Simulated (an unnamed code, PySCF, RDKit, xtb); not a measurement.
# C3H9BrO2Si: ranking a sample of isomers, part 2 of 2

A sample of isomers of C3H9BrO2Si is drawn. Aim: find which of them has the lowest free energy at 298.15 K, then its properties. The sample is small against all isomers, and the most stable one of this formula need not be in it.

xtb, the unnamed code and PySCF; isolated molecules. Earlier steps stand in the parts before.

### 12 The ranking

Energies in kcal/mol from c125b; G adds the thermal terms to the CCSD(T)/def2-SVP + MP2/def2-TZVPP - MP2/def2-SVP energy. The columns left of the relaxed level are at the tight-binding geometries.

| label | SMILES | spin | GFN2-xTB | HF/STO-3G | r2SCAN-D4/def2-SVP | B3LYP-D3(BJ)/def2-SVP | HF/def2-SVP | MP2/def2-SVP | CCSD(T)/def2-SVP + MP2/def2-TZVPP - MP2/def2-SVP | G | share at equilibrium | T1 |
| --- | --- | --- | --- | --- | --- | --- | --- | --- | --- | --- | --- | --- |
| c125b | CO[Si](C)(Br)OC | singlet | 0.0 | 0.0 | 0.0 | 0.0 | 0.0 | 0.0 | 0.0 | 0.0 | 100.0 % | 0.010 |
| c622a | CCO[Si@H](Br)OC | singlet | -10.7 | 14.7 | 12.6 | 10.1 | 8.5 | 9.0 | 10.8 | 10.7 | < 0.1 % | 0.010 |
| c330a | C[C@H](CBr)O[SiH2]O | singlet | 11.7 | 47.8 | 33.7 | 30.9 | 35.1 | 29.2 | 29.7 | 28.7 | < 0.1 % | 0.010 |

Lowest found: c125b, `CO[Si](C)(Br)OC`, a singlet. Bond lengths: C1–O5 1.414 Å, C3–O6 1.409 Å, C2–Si7 1.853 Å, Br4–Si7 2.264 Å, O5–Si7 1.642 Å, O6–Si7 1.652 Å, C1–H8 1.100 Å, C1–H9 1.103 Å, C1–H10 1.104 Å, C2–H11 1.100 Å, C2–H12 1.102 Å, C2–H13 1.101 Å, C3–H14 1.105 Å, C3–H15 1.104 Å, C3–H16 1.101 Å. Some angles: C1–O5–Si7 125.8°, C3–O6–Si7 128.7°, C2–Si7–Br4 109.3°, C2–Si7–O5 108.9°, C2–Si7–O6 114.2°, Br4–Si7–O5 109.5°, Br4–Si7–O6 107.1°, O5–Si7–O6 107.8°, O5–C1–H8 108.3°, O5–C1–H9 111.3°.

```xyz
16

C     1.0072    0.7569   -2.4671
C    -1.2054   -1.2389    0.5268
C     1.4171    0.9081    2.0576
Br    2.0348   -1.9150   -0.0859
O     0.0704    0.0877   -1.6454
O     0.8205    0.8838    0.7808
Si    0.3328   -0.4219   -0.1062
H     0.5191    0.9980   -3.4233
H     1.3542    1.6935   -1.9982
H     1.8858    0.1197   -2.6702
H    -1.4708   -2.1008   -0.1036
H    -2.0413   -0.5217    0.5155
H    -1.0593   -1.5960    1.5577
H     0.7120    0.5801    2.8432
H     2.3092    0.2590    2.0997
H     1.7235    1.9414    2.2812
```

### 13 Density, orbitals and dipole (PBE0/def2-SVPD)

input.yaml

```yaml
crystal:
  periodic: [false, false, false]
  atoms:
    - {symbol: C, position_ang: [1.007166, 0.756893, -2.467058]}
    - {symbol: C, position_ang: [-1.205422, -1.238935, 0.526799]}
    - {symbol: C, position_ang: [1.417122, 0.908134, 2.057560]}
    - {symbol: Br, position_ang: [2.034757, -1.915045, -0.085897]}
    - {symbol: O, position_ang: [0.070425, 0.087715, -1.645419]}
    - {symbol: O, position_ang: [0.820504, 0.883818, 0.780795]}
    - {symbol: Si, position_ang: [0.332800, -0.421920, -0.106199]}
    - {symbol: H, position_ang: [0.519119, 0.998033, -3.423256]}
    - {symbol: H, position_ang: [1.354215, 1.693487, -1.998232]}
    - {symbol: H, position_ang: [1.885765, 0.119689, -2.670166]}
    - {symbol: H, position_ang: [-1.470793, -2.100787, -0.103600]}
    - {symbol: H, position_ang: [-2.041344, -0.521684, 0.515484]}
    - {symbol: H, position_ang: [-1.059295, -1.596046, 1.557707]}
    - {symbol: H, position_ang: [0.712006, 0.580106, 2.843155]}
    - {symbol: H, position_ang: [2.309243, 0.259030, 2.099750]}
    - {symbol: H, position_ang: [1.723487, 1.941422, 2.281162]}
basis:
  gaussian:
    orbitals: def2-SVPD
output:
  forces: true
  orbitals: {seedname: orbitals}
hamiltonian:
  xc: {name: PBE0}
```

The run is started by

```console
dft run input.yaml --threads 4 --pin off --max-ram 7830MiB --events-out events.jsonl --progress --plain --runs-dir runs
```

Log, shortened:

```text
Warning: RAYON_NUM_THREADS=4 ignored (pool sized by the plan → 4); use --threads N
Functional definition: PBE0
  name "PBE0"
[...]
2175 factors; their error is unknown
[...]
mean field -85244.07493480 eV, -3132.6619733446 hartree, gradient 2.9e-5 eV, S^2 0.000000; 0 other end points of the search recorded, 0 dependent functions left out
[...]
reference -85244.07498177 eV, -3132.6619750706 hartree; 46, 46 occupied and 197, 197 virtual orbitals, 2175 factors
[...]
Atom 11 at    -2.041344    -0.521684     0.515484 Å, force     0.055849    -0.034054    -0.004766 eV/Å
Atom 12 at    -1.059295    -1.596046     1.557707 Å, force     0.004132     0.018174    -0.060188 eV/Å
Atom 13 at     0.712006     0.580106     2.843155 Å, force     0.029025     0.030197    -0.096275 eV/Å
Atom 14 at     2.309243     0.259030     2.099750 Å, force    -0.070296     0.048867    -0.046218 eV/Å
Atom 15 at     1.723487     1.941422     2.281162 Å, force    -0.037511    -0.070935    -0.066376 eV/Å
Dipole moment:    -0.116583     0.189255     0.191796 e Å
```

Run time: 11 s. Hardware: 4 threads of Arm Neoverse V1, shared host; peak memory 1.1 GiB.

### 14 Electronic excitations (TD-PBE0/def2-SVPD)

An in-house driver calls PySCF's response routines at TD-PBE0/def2-SVPD; it has no typed input.

Log:

```text
coarse grid: 61896 points
cycle   1  E = -3132.5255852704  dE = -4.647e-01  |g| = 8.375e-01  |ddm| = 5.767e+00
cycle   2  E = -3132.3231425222  dE =  2.024e-01  |g| = 1.322e+00  |ddm| = 2.531e+00
cycle   3  E = -3132.6588107432  dE = -3.357e-01  |g| = 1.140e-01  |ddm| = 1.495e+00
cycle   4  E = -3132.6615880993  dE = -2.777e-03  |g| = 4.388e-02  |ddm| = 2.176e-01
cycle   5  E = -3132.6620494106  dE = -4.613e-04  |g| = 6.180e-03  |ddm| = 6.958e-02
cycle   6  E = -3132.6620565583  dE = -7.148e-06  |g| = 2.229e-03  |ddm| = 1.463e-02
final grid: 129392 points
cycle   7  E = -3132.6620669106  dE =  9.023e-07  |g| = 3.258e-03  |ddm| = 1.020e-02
cycle   8  E = -3132.6620637306  dE =  3.180e-06  |g| = 5.263e-03  |ddm| = 8.808e-03
cycle   9  E = -3132.6620688775  dE = -5.147e-06  |g| = 3.714e-04  |ddm| = 5.184e-03
cycle  10  E = -3132.6620689033  dE = -2.580e-08  |g| = 1.839e-05  |ddm| = 5.833e-04
cycle  11  E = -3132.6620689034  dE = -1.010e-10  |g| = 6.546e-06  |ddm| = 3.881e-05
converged SCF energy = -3132.6620689034

Static polarisability (au): isotropic 90.594, principal 86.968 91.671 93.144

Singlet excitations
state   eV       nm        f      main configurations
  1   7.2827    170.2   0.05840   H->L 0.85, H->L+1 0.08
  2   7.3378    169.0   0.06617   H-1->L 0.83, H-1->L+1 0.10
  3   7.5573    164.1   0.03868   H-2->L 0.93
  4   7.8288    158.4   0.00983   H-3->L 0.66, H->L+1 0.12
  5   7.9736    155.5   0.01527   H->L+1 0.50, H-1->L+1 0.20, H-3->L 0.10
  6   8.0561    153.9   0.00300   H-1->L+1 0.55, H->L+1 0.13, H-3->L 0.12
  7   8.1192    152.7   0.04573   H-2->L+1 0.84
  8   8.2574    150.1   0.01612   H-4->L 0.65, H-5->L 0.16

Triplet excitations (Tamm-Dancoff, eV): 6.9118 6.9595 7.2579
```

The roots found:

| excited state | energy (eV) | strength |
| --- | --- | --- |
| 1 | 7.283 | 0.0584 |
| 2 | 7.338 | 0.0662 |
| 3 | 7.557 | 0.0387 |
| 4 | 7.829 | 0.0098 |
| 5 | 7.974 | 0.0153 |
| 6 | 8.056 | 0.0030 |
| 7 | 8.119 | 0.0457 |
| 8 | 8.257 | 0.0161 |

### 15 NMR shieldings (GIAO PBE0/pcSseg-1)

An in-house driver calls PySCF's response routines at GIAO PBE0/pcSseg-1; it has no typed input.

Log:

```text
coarse grid: 61896 points
cycle   1  E = -3132.7765587581  dE = -5.531e-01  |g| = 1.111e+00  |ddm| = 3.567e+00
cycle   2  E = -3132.5766625887  dE =  1.999e-01  |g| = 1.413e+00  |ddm| = 1.681e+00
cycle   3  E = -3132.9171731444  dE = -3.405e-01  |g| = 2.507e-01  |ddm| = 1.263e+00
cycle   4  E = -3132.9277006443  dE = -1.053e-02  |g| = 5.403e-02  |ddm| = 2.028e-01
cycle   5  E = -3132.9283335677  dE = -6.329e-04  |g| = 1.502e-02  |ddm| = 5.354e-02
cycle   6  E = -3132.9283850542  dE = -5.149e-05  |g| = 1.702e-03  |ddm| = 1.295e-02
cycle   7  E = -3132.9283852858  dE = -2.315e-07  |g| = 1.255e-03  |ddm| = 2.117e-03
final grid: 129392 points
cycle   8  E = -3132.9284398313  dE =  3.760e-07  |g| = 1.991e-03  |ddm| = 2.492e-03
cycle   9  E = -3132.9284386619  dE =  1.169e-06  |g| = 3.263e-03  |ddm| = 3.586e-03
cycle  10  E = -3132.9284405555  dE = -1.894e-06  |g| = 1.462e-04  |ddm| = 2.184e-03
cycle  11  E = -3132.9284405611  dE = -5.644e-09  |g| = 1.142e-05  |ddm| = 1.552e-04
cycle  12  E = -3132.9284405611  dE = -7.276e-12  |g| = 3.358e-06  |ddm| = 1.352e-05
converged SCF energy = -3132.9284405611

GIAO shielding tensors (ppm)
atom      isotropic    diamagn.    paramagn.     s11        s22        s33       span
  0 C      131.991     241.087    -109.096    105.752    107.284    182.937     77.186
  1 C      182.964     258.042     -75.078    173.055    178.296    197.540     24.484
  2 C      131.553     240.979    -109.426    105.392    106.974    182.292     76.901
  3 Br    2618.011    3127.903    -509.892   2408.570   2497.929   2947.535    538.965
  4 O      280.117     399.524    -119.408    207.053    306.283    327.015    119.962
  5 O      282.114     401.706    -119.592    210.257    291.314    344.771    134.514
  6 Si     358.168     881.431    -523.263    329.552    359.290    385.662     56.110
  7 H       27.618      27.097       0.521     23.056     24.977     34.822     11.766
  8 H       27.530      28.732      -1.201     22.775     25.666     34.150     11.375
  9 H       27.494      27.753      -0.259     22.295     26.753     33.434     11.139
 10 H       30.759      30.465       0.294     26.307     28.893     37.077     10.770
 11 H       30.895      32.205      -1.310     26.158     27.619     38.907     12.749
 12 H       30.902      31.057      -0.155     26.588     29.372     36.747     10.159
 13 H       27.821      28.736      -0.915     23.409     25.414     34.641     11.232
 14 H       27.483      28.153      -0.670     22.209     27.340     32.901     10.692
 15 H       27.544      27.292       0.252     23.058     24.935     34.639     11.582
```

Isotropic shieldings, averaged over atoms that the bond graph makes equivalent (absolute, not shifts; non-relativistic, which misses 10 ppm and more beside bromine and heavier atoms):

| atoms | shielding (ppm) |
| --- | --- |
| C1, C3 | 131.8 |
| C2 | 183.0 |
| Br4 | 2618.0 |
| O5, O6 | 281.1 |
| Si7 | 358.2 |
| H8, H9, H10, H14, H15, H16 | 27.58 |
| H11, H12, H13 | 30.85 |

### 16 The cation at the same geometry (PBE0/def2-SVPD)

input.yaml, as its differences from that of step 13:

```diff
@@ -22,6 +22,7 @@
     orbitals: def2-SVPD
-output:
-  forces: true
-  orbitals: {seedname: orbitals}
+total_charge: 1
+magnetization:
+  spin_polarized: true
+  initial_magnetization: 1
 hamiltonian:
-  xc: {name: PBE0}
+  xc: pbe0
```

The run is started by

```console
dft run input.yaml --threads 4 --pin off --max-ram 7830MiB --events-out events.jsonl --progress --plain --runs-dir runs
```

Log, shortened:

```text
Warning: RAYON_NUM_THREADS=4 ignored (pool sized by the plan → 4); use --threads N
[... 2 set-up lines as earlier in the session ...]
[...]
2175 factors; their error is unknown
[...]
mean field -85233.96378621 eV, -3132.2903954874 hartree, gradient 6.0e-6 eV, S^2 0.755681; 7 other end points of the search recorded, 0 dependent functions left out
reference -85233.96383610 eV, -3132.2903973210 hartree; 46, 45 occupied and 197, 198 virtual orbitals, 2175 factors
Total energy: -85233.96383610 eV, -3132.2903973210 hartree
```

It took 89 s on 4 threads of Arm Neoverse V1, shared host; peak memory 2.1 GiB.

Difference from the parent: 10.11 eV.

### 17 The anion at the same geometry (PBE0/def2-SVPD)

input.yaml, as its differences from that of step 16:

```diff
@@ -20,9 +20,6 @@
 basis:
-  gaussian:
-    orbitals: def2-SVPD
-total_charge: 1
-magnetization:
-  spin_polarized: true
-  initial_magnetization: 1
-hamiltonian:
-  xc: pbe0
+  gaussian: {orbitals: def2-SVPD}
+total_charge: -1
+magnetization: {spin_polarized: true, initial_magnetization: 1}
+scf: {lower_state_search: "off"}
+hamiltonian: {xc: pbe0}
```

The run is started by

```console
dft run input.yaml --threads 4 --pin off --max-ram 7830MiB --events-out events.jsonl --progress --plain --runs-dir runs
```

Log, shortened:

```text
Warning: RAYON_NUM_THREADS=4 ignored (pool sized by the plan → 4); use --threads N
[... 2 set-up lines as earlier in the session ...]
[...]
2175 factors; their error is unknown
[...]
mean field -85242.88268300 eV, -3132.6181588992 hartree, gradient 8.9e-6 eV, S^2 0.750314; 0 other end points of the search recorded, 0 dependent functions left out
reference -85242.88273136 eV, -3132.6181606764 hartree; 47, 46 occupied and 196, 197 virtual orbitals, 2175 factors
Total energy: -85242.88273136 eV, -3132.6181606764 hartree
Checks for a lower state left out: stability, starts, cluster_reference, orbital_swaps, neighbouring_geometries, increment
```

It took 13 s on 4 threads of Arm Neoverse V1, shared host; peak memory 1.2 GiB.

Parent less the species with the added electron: -1.19 eV. The extra electron isn't bound at this geometry, so the number measures the basis, not the molecule.

### 18 The triplet at the same geometry (PBE0/def2-SVPD)

input.yaml

```yaml
crystal:
  periodic: [false, false, false]
  atoms:
    - symbol: C
      position_ang: [1.007166, 0.756893, -2.467058]
    - symbol: C
      position_ang: [-1.205422, -1.238935, 0.526799]
    - symbol: C
      position_ang: [1.417122, 0.908134, 2.057560]
    - symbol: Br
      position_ang: [2.034757, -1.915045, -0.085897]
    - symbol: O
      position_ang: [0.070425, 0.087715, -1.645419]
    - symbol: O
      position_ang: [0.820504, 0.883818, 0.780795]
    - symbol: Si
      position_ang: [0.332800, -0.421920, -0.106199]
    - symbol: H
      position_ang: [0.519119, 0.998033, -3.423256]
    - symbol: H
      position_ang: [1.354215, 1.693487, -1.998232]
    - symbol: H
      position_ang: [1.885765, 0.119689, -2.670166]
    - symbol: H
      position_ang: [-1.470793, -2.100787, -0.103600]
    - symbol: H
      position_ang: [-2.041344, -0.521684, 0.515484]
    - symbol: H
      position_ang: [-1.059295, -1.596046, 1.557707]
    - symbol: H
      position_ang: [0.712006, 0.580106, 2.843155]
    - symbol: H
      position_ang: [2.309243, 0.259030, 2.099750]
    - symbol: H
      position_ang: [1.723487, 1.941422, 2.281162]
basis:
  gaussian:
    orbitals: def2-SVPD
magnetization:
  spin_polarized: true
  initial_magnetization: 2
hamiltonian:
  xc: {name: PBE0}
```

The run is started by

```console
dft run input.yaml --threads 4 --pin off --max-ram 7830MiB --events-out events.jsonl --progress --plain --runs-dir runs
```

Log, shortened:

```text
Warning: RAYON_NUM_THREADS=4 ignored (pool sized by the plan → 4); use --threads N
[... 2 set-up lines as earlier in the session ...]
[...]
2175 factors; their error is unknown
[...]
mean field -85237.00971094 eV, -3132.4023311567 hartree, gradient 7.6e-6 eV, S^2 2.003919; 7 other end points of the search recorded, 0 dependent functions left out
reference -85237.00976113 eV, -3132.4023330012 hartree; 47, 45 occupied and 196, 198 virtual orbitals, 2175 factors
Total energy: -85237.00976113 eV, -3132.4023330012 hartree
```

It took 76 s on 4 threads of Arm Neoverse V1, shared host; peak memory 2.1 GiB.

It lies 7.07 eV above the singlet.

### 19 Summary of results

This closing draws on all 2 parts.

| quantity | value |
| --- | --- |
| lowest structure found | CO[Si](C)(Br)OC, singlet |
| next finalist | CCO[Si@H](Br)OC, singlet, 10.7 kcal/mol higher in G |
| share at equilibrium, among the finalists | 100.0 % |
| funnel | 25 starts, 25 minima at GFN2-xTB, 8 screening runs, 3 relaxed, 3 ranked |
| dipole moment (PBE0/def2-SVPD) | 1.41 D |
| HOMO energy (PBE0/def2-SVPD) | -8.24 eV |
| LUMO energy (PBE0/def2-SVPD) | 0.23 eV |
| HOMO–LUMO gap (PBE0/def2-SVPD) | 8.47 eV |
| lowest excitation (TD-PBE0/def2-SVPD) | 7.28 eV (f = 0.058) |
| strongest of the states computed, same level | 7.34 eV (f = 0.066) |
| lowest triplet excitation, same level, Tamm-Dancoff | 6.91 eV |
| vertical ionisation energy | 10.11 eV |
| vertical electron affinity | -1.19 eV (unbound: the value depends on the basis) |
| vertical triplet less singlet | +7.07 eV |

In words: `CO[Si](C)(Br)OC` comes out lowest. The margin of 10.7 kcal/mol over the next finalist is beyond the usual error of the last level; it says nothing of structures that weren't ranked. HF/STO-3G, r2SCAN-D4/def2-SVP, B3LYP-D3(BJ)/def2-SVP, HF/def2-SVP and MP2/def2-SVP already put its bonding pattern lowest among the structures in one piece; GFN2-xTB favours the singlet CCO[Si@H](Br)OC (c622b, not a finalist). 3 minima inside the window were never screened. The search is not exhaustive (a finite list of starts, one conformer a finalist), so a lower isomer can't be ruled out. Only 7 drawn patterns were tried, so whole families of isomers are missing, and the result ranks this sample alone.
